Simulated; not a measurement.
Debugging a rigid scan of one bond length of H3SSn, SMILES [SH][SnH2] (the Python package of the program (0.2.0)).

`scan_h3ssn.py`
```python
import dft as az
from ase import Atoms
import numpy as np

BASIS_SET = "def2-SVP"
LEVEL = "MP2"
ECUT = 500


def main() -> None:
    atoms = Atoms(["S", "Sn", "H", "H", "H"], positions=[
        (1.0378, -0.8553, 1.128),
        (-0.0511, 0.3995, -0.6984),
        (0.3205, -2.0081, 0.7315),
        (-1.7144, 0.3189, -0.5438),
        (0.457, 2.0714, -0.6587),
    ])
    h3ssn = az.Crystal.molecule_from_ase(atoms)

    symbols = [site.symbol for site in h3ssn.cartesian_sites]
    start = np.array([site.position_ang for site in h3ssn.cartesian_sites])
    axis = (start[3] - start[1]) / np.linalg.norm(start[3] - start[1])
    moving = [3]
    lengths, energies = [1.472, 1.539, 1.606, 1.672, 1.739, 1.806, 1.873, 1.973], []
    for length in lengths:
        xyz = start.copy()
        xyz[moving] += (length - np.linalg.norm(start[3] - start[1])) * axis
        point = az.Crystal.molecule()
        for symbol, place in zip(symbols, xyz):
            point = point.atom(symbol, place.tolist())
        base = point.calculation()
        base = base.basis(gaussian=BASIS_SET)
        base = base.correlation(LEVEL)
        base = base.spin("collinear", total=1)
        base = base.basis(ECUT)
        data = base.run(threads=1).report
        energies.append(data["free_energy_ev"])
        print(f"r = {length:6.3f} A  E = {energies[-1]:.5f} eV  <S^2> = {abs(data['mean_field']['state']['spin_squared']):.3f}")

    fit = np.polynomial.Polynomial.fit(lengths, np.array(energies) - min(energies), 4).convert()
    roots = [r.real for r in fit.deriv().roots() if abs(r.imag) < 1e-9 and fit.deriv(2)(r.real) > 0]
    r_e = min(roots, key=lambda r: abs(r - lengths[int(np.argmin(energies))]))
    print(f"minimum of the fit at {r_e:.4f} A, force constant {fit.deriv(2)(r_e):.2f} eV/A^2")


if __name__ == "__main__":
    main()
```

```console
$ python scan_h3ssn.py
Traceback (most recent call last):
  File "scan_h3ssn.py", line 47, in <module>
    main()
    ~~~~^^
  File "scan_h3ssn.py", line 36, in main
    data = base.run(threads=1).report
           ~~~~~~~~^^^^^^^^^^^
  ...
dft.RefusalError: invalid value for `basis.gaussian`: such a run doesn't read basis.ecutwfc; remove what it names
$ echo $?
1
```
(Library frames cut from the traceback.)

Find the fault and give the corrected script.

The fault: a plane-wave cutoff beside a Gaussian basis. Mended:

```diff
--- before
+++ after
@@ -6,3 +6,2 @@
 LEVEL = "MP2"
-ECUT = 500
 
@@ -34,3 +33,2 @@
         base = base.spin("collinear", total=1)
-        base = base.basis(ECUT)
         data = base.run(threads=1).report
```

With that change:

```console
$ python scan_h3ssn.py
r =  1.472 A  E = -16672.18357 eV  <S^2> = 0.755
r =  1.539 A  E = -16672.48133 eV  <S^2> = 0.755
r =  1.606 A  E = -16672.65727 eV  <S^2> = 0.755
r =  1.672 A  E = -16672.73857 eV  <S^2> = 0.756
r =  1.739 A  E = -16672.74909 eV  <S^2> = 0.756
r =  1.806 A  E = -16672.70396 eV  <S^2> = 0.757
r =  1.873 A  E = -16672.61660 eV  <S^2> = 0.759
r =  1.973 A  E = -16672.42965 eV  <S^2> = 0.764
minimum of the fit at 1.7156 A, force constant 13.52 eV/A^2
```

Reading the output:
- Total energies depend on the basis set; only differences at equal settings carry meaning.
- The rest of the molecule is held rigid at a force-field or estimated start geometry, and the basis set is modest; single-reference methods fail as a bond breaks.
- def2 sets replace the cores of elements past krypton by effective core potentials.
- The species is open-shell (spin multiplicity 2).
- S² is that of the Hartree-Fock reference.
- Spin-orbit coupling of the heavy open-shell atom is left out.
- Wall time of the script: 6.7 s on 1 thread of Arm Neoverse V1, on a shared host, peak memory 0.19 GiB.

(Lines on the test bed's own set-up are left out of the output.)
